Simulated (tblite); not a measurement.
# CH4GeTe (SMILES [CH2]1[GeH2][Te]1) at GFN2-xTB

What is the vertical ionisation energy of CH4GeTe at GFN2-xTB? 

Program for the calculation: tblite 0.8.0.

27 further runs of the same task are left out: 27 set aside as unsound or not needed.

## Step 1: Starting point

The species is CH4GeTe (7 atoms), meant as a singlet with charge 0. As SMILES, `[CH2]1[GeH2][Te]1`. The shape comes from GFN2-xTB, which is rough for such elements, and wasn't checked as a minimum.

Bond lengths: C1–Ge2 1.914 Å, C1–Te3 2.242 Å, Ge2–Te3 2.477 Å, C1–H4 1.079 Å, C1–H5 1.078 Å, Ge2–H6 1.497 Å, Ge2–H7 1.497 Å. Some angles: C1–Ge2–Te3 59.8°, Ge2–C1–Te3 72.7°, C1–Te3–Ge2 47.5°, C1–Ge2–H6 117.3°, C1–Ge2–H7 117.2°, Te3–Ge2–H6 120.6°, Te3–Ge2–H7 120.6°, Ge2–C1–H4 120.5°, Ge2–C1–H5 120.5°, Te3–C1–H4 111.9°.

## Step 2: Energy and gradient at GFN2-xTB

Contents of geom.xyz:

```xyz
7

C     -0.703800    -0.578380    -0.301890
Ge     0.750490     0.433990     0.420660
Te    -0.685800     1.403570    -1.349310
H     -0.517700    -1.394030    -0.982640
H     -1.607200    -0.723520     0.268620
H      0.628240     0.894640     1.839450
H      2.135750    -0.036270     0.105110
```

Contents of calc.py:

```python
import json
import numpy as np
from tblite.interface import Calculator
from tblite.interface import symbols_to_numbers

symbols = list(map(str, np.loadtxt("geom.xyz", skiprows=2, usecols=0, dtype=str, ndmin=1)))
numbers = np.array(symbols_to_numbers(symbols))
positions = np.loadtxt("geom.xyz", skiprows=2, usecols=(1, 2, 3), ndmin=2) / 0.529177210903

tb = Calculator("GFN2-xTB", numbers, positions, charge=0, uhf=0)
tb.set("accuracy", 0.1)
tb.add("spin-polarization", 1.0)
wfn = tb.singlepoint()

print(f"Energy: {wfn.get('energy') * 2625.4996:.8f} kJ/mol")
eps = np.atleast_2d(wfn.get("orbital-energies")) * 27.211386
occ = np.atleast_2d(wfn.get("orbital-occupations"))
filled = occ.sum(axis=0) if eps.shape[0] == 1 else occ[0]
homo = np.nonzero(filled > 0.5)[0].max()
print("  MO   occupation   energy/eV")
for i in range(max(0, homo - 4), min(eps.shape[1], homo + 5)):
    print(f"{i + 1:4d} {filled[i]:10.4f} {eps[0, i]:12.4f}")
mu = wfn.get("dipole") * 2.541746
print(f"dipole: {np.linalg.norm(mu):.4f} D, components " + " ".join(f"{c:.4f}" for c in mu))
q = wfn.get("charges")
g = wfn.get("gradient")
print("atom     charge      dE/dx        dE/dy        dE/dz   (Eh/bohr)")
for i, s in enumerate(symbols):
    print(f"{s:<2}{i + 1:<3} {q[i]:9.4f} {g[i, 0]:12.7f} {g[i, 1]:12.7f} {g[i, 2]:12.7f}")
print(f"gradient norm {np.linalg.norm(g):.6f} Eh/bohr")
out = {k: np.asarray(wfn.get(k)).tolist() for k in ("energy", "gradient", "charges", "dipole", "orbital-energies", "orbital-occupations")}
out.update(symbols=symbols, positions=(positions * 0.529177210903).tolist())
json.dump(out, open("results.json", "w"))
```

On the command line:

```bash
$ python calc.py
```

What it wrote:

```text
------------------------------------------------------------
  cycle        total energy    energy error   density error
------------------------------------------------------------
      1     -9.130858852644  -9.1996367E+00   3.2555100E-01
      2     -9.083864084232   4.6994768E-02   1.5512453E-01
      3     -8.707235376231   3.7662871E-01   3.8801491E-01
      4     -9.117742010337  -4.1050663E-01   1.4253266E-01
      5     -9.154007417126  -3.6265407E-02   5.1942090E-02
      6     -9.155430876181  -1.4234591E-03   4.1063862E-02
      7     -9.157502078087  -2.0712019E-03   8.1433884E-03
      8     -9.157616379983  -1.1430190E-04   2.4103235E-03
      9     -9.157632101210  -1.5721227E-05   9.8320002E-04
     10     -9.157635541322  -3.4401124E-06   3.7923474E-04
     11     -9.157635627781  -8.6458622E-08   8.1056080E-05
     12     -9.157635627901  -1.2057910E-10   5.9569993E-05
     13     -9.157635635692  -7.7905522E-09   2.2079685E-05
     14     -9.157635636275  -5.8295413E-10   4.1524882E-06
     15     -9.157635636277  -1.8491875E-12   4.5067734E-06
     16     -9.157635636284  -7.4020789E-12   2.1599190E-07
------------------------------------------------------------

 total:                                   0.014 sec
Energy: -24043.36870001 kJ/mol
  MO   occupation   energy/eV
   5     1.0000     -12.3687
   6     1.0000     -12.1954
   7     1.0000     -10.8961
   8     1.0000     -10.3478
   9     1.0000      -9.7295
  10     0.0000      -6.2812
  11     0.0000      -4.7429
  12     0.0000      -3.4664
  13     0.0000      -2.2890
dipole: 1.8364 D, components 0.9448 -0.8889 1.2999
atom     charge      dE/dx        dE/dy        dE/dz   (Eh/bohr)
C 1     -0.1312   -0.0001515   -0.0000278    0.0001122
Ge2      0.0987    0.0002386    0.0000307    0.0001652
Te3      0.0101    0.0000238    0.0000850   -0.0000409
H 4      0.0244   -0.0000040   -0.0000619   -0.0000260
H 5      0.0245    0.0000993   -0.0000394   -0.0000662
H 6     -0.0132   -0.0000514   -0.0000065   -0.0000986
H 7     -0.0133   -0.0001548    0.0000199   -0.0000456
gradient norm 0.000436 Eh/bohr
```

Wall time 0.37 s (1 thread of Intel Xeon at 2.50GHz (Skylake/Cascade Lake), shared host).

## Step 3: The doublet cation, same level

Contents of start.xyz:

```xyz
7

C     -0.703800    -0.578380    -0.301890
Ge     0.750490     0.433990     0.420660
Te    -0.685800     1.403570    -1.349310
H     -0.517700    -1.394030    -0.982640
H     -1.607200    -0.723520     0.268620
H      0.628240     0.894640     1.839450
H      2.135750    -0.036270     0.105110
```

Contents of run.py:

```python
"""GFN2-xTB energy and gradient with ASE"""
import json
import numpy as np
from ase.io import read
from tblite.ase import TBLite
from ase.units import kJ, mol as mol_
from ase.units import Debye

molecule = read("start.xyz")
start = molecule.get_positions()

molecule.calc = TBLite(
    method="GFN2-xTB",
    charge=1,
    multiplicity=2,
    accuracy=0.1,
    spin_polarization=1.0,
)
print(f"E: {molecule.get_potential_energy() / (kJ / mol_):.6f} kJ/mol")
print(f"Dipole: {np.linalg.norm(molecule.get_dipole_moment()) / Debye:.4f} D")
for a, q in zip(molecule, molecule.get_charges()):
    print(f"{a.symbol}{a.index + 1} {q:+.4f}")
print("Forces (eV/angstrom):")
for a, F in zip(molecule, molecule.get_forces()):
    print(f"{a.symbol:<2} {F[0]:11.6f} {F[1]:11.6f} {F[2]:11.6f}")
json.dump(dict(energy=molecule.get_potential_energy(), forces=molecule.get_forces().tolist(), dipole=molecule.get_dipole_moment().tolist(), charges=molecule.get_charges().tolist(),
               symbols=molecule.get_chemical_symbols(), start=start.tolist(), final=molecule.positions.tolist()), open("results.json", "w"))
```

On the command line:

```bash
$ python run.py
```

What it wrote:

```text
------------------------------------------------------------
  cycle        total energy    energy error   density error
------------------------------------------------------------
      1     -8.105040696162  -8.1738185E+00   3.6672476E-01
      2     -4.448518503947   3.6565222E+00   1.0048770E+00
      3     -8.175645980961  -3.7271275E+00   3.1602476E-01
      4     -8.548587282908  -3.7294130E-01   2.3805451E-01
      5     -8.567424573582  -1.8837291E-02   1.8996305E-01
      6     -8.623907515794  -5.6482942E-02   1.4119396E-01
      7     -8.674544848315  -5.0637333E-02   1.2750396E-01
      8     -8.674879787206  -3.3493889E-04   1.2514512E-01
      9     -8.677690110221  -2.8103230E-03   7.4531089E-02
     10     -8.677691218176  -1.1079553E-06   5.0630652E-02
     11     -8.678005645721  -3.1442754E-04   2.6163180E-02
     12     -8.678126958151  -1.2131243E-04   2.0591064E-02
     13     -8.678317788381  -1.9083023E-04   1.0256798E-02
     14     -8.678365549852  -4.7761471E-05   2.8149252E-03
     15     -8.678367941787  -2.3919350E-06   8.9692685E-04
     16     -8.678367958985  -1.7198373E-08   4.0880400E-04
     17     -8.678367992743  -3.3758147E-08   1.9698348E-04
     18     -8.678368011020  -1.8276786E-08   7.5544414E-06
     19     -8.678368010984   3.5843328E-11   5.4669153E-06
     20     -8.678368011019  -3.4621195E-11   2.4727842E-06
     21     -8.678368011027  -8.5833562E-12   4.0080869E-07
------------------------------------------------------------

 total:                                   0.019 sec
E: -22785.052078 kJ/mol
Dipole: 3.6801 D
C1 -0.0924
Ge2 +0.1734
Te3 +0.2489
H4 +0.1626
H5 +0.1626
H6 +0.1725
H7 +0.1724
Forces (eV/angstrom):
C    -0.145816    0.040206   -0.159130
Ge    1.180221   -0.520151    1.307268
Te   -0.647170    0.286419   -0.716082
H    -0.019934   -0.181478   -0.293249
H    -0.345505    0.013953    0.076054
H    -0.180534    0.284483    0.086079
H     0.158738    0.076569   -0.300940
```

Run time: 1.5 s. Hardware: 1 thread of Intel Xeon at 2.50GHz (Skylake/Cascade Lake), shared host.

## Step 4: Results

Level: GFN2-xTB.

| quantity | value |
| --- | --- |
| singlet CH4GeTe: total energy | -9.15764 Eh |
| singlet CH4GeTe: dipole moment | 1.84 D |
| singlet CH4GeTe: HOMO energy | -9.73 eV |
| singlet CH4GeTe: LUMO energy | -6.28 eV |
| singlet CH4GeTe: HOMO–LUMO gap | 3.45 eV |
| singlet CH4GeTe: largest force on an atom | 0.015 eV/Å |
| doublet cation: total energy | -8.67837 Eh |
| doublet cation: largest force on an atom | 1.836 eV/Å |
| vertical ionisation energy (to the doublet cation) | 13.042 eV |

Removing an electron at fixed nuclei costs 13.04 eV (1258 kJ/mol). No empirical shift is applied, and without it xTB methods put this difference several eV too high. Mulliken charges (doublet cation) run from -0.09 on C1 to +0.25 on Te3.
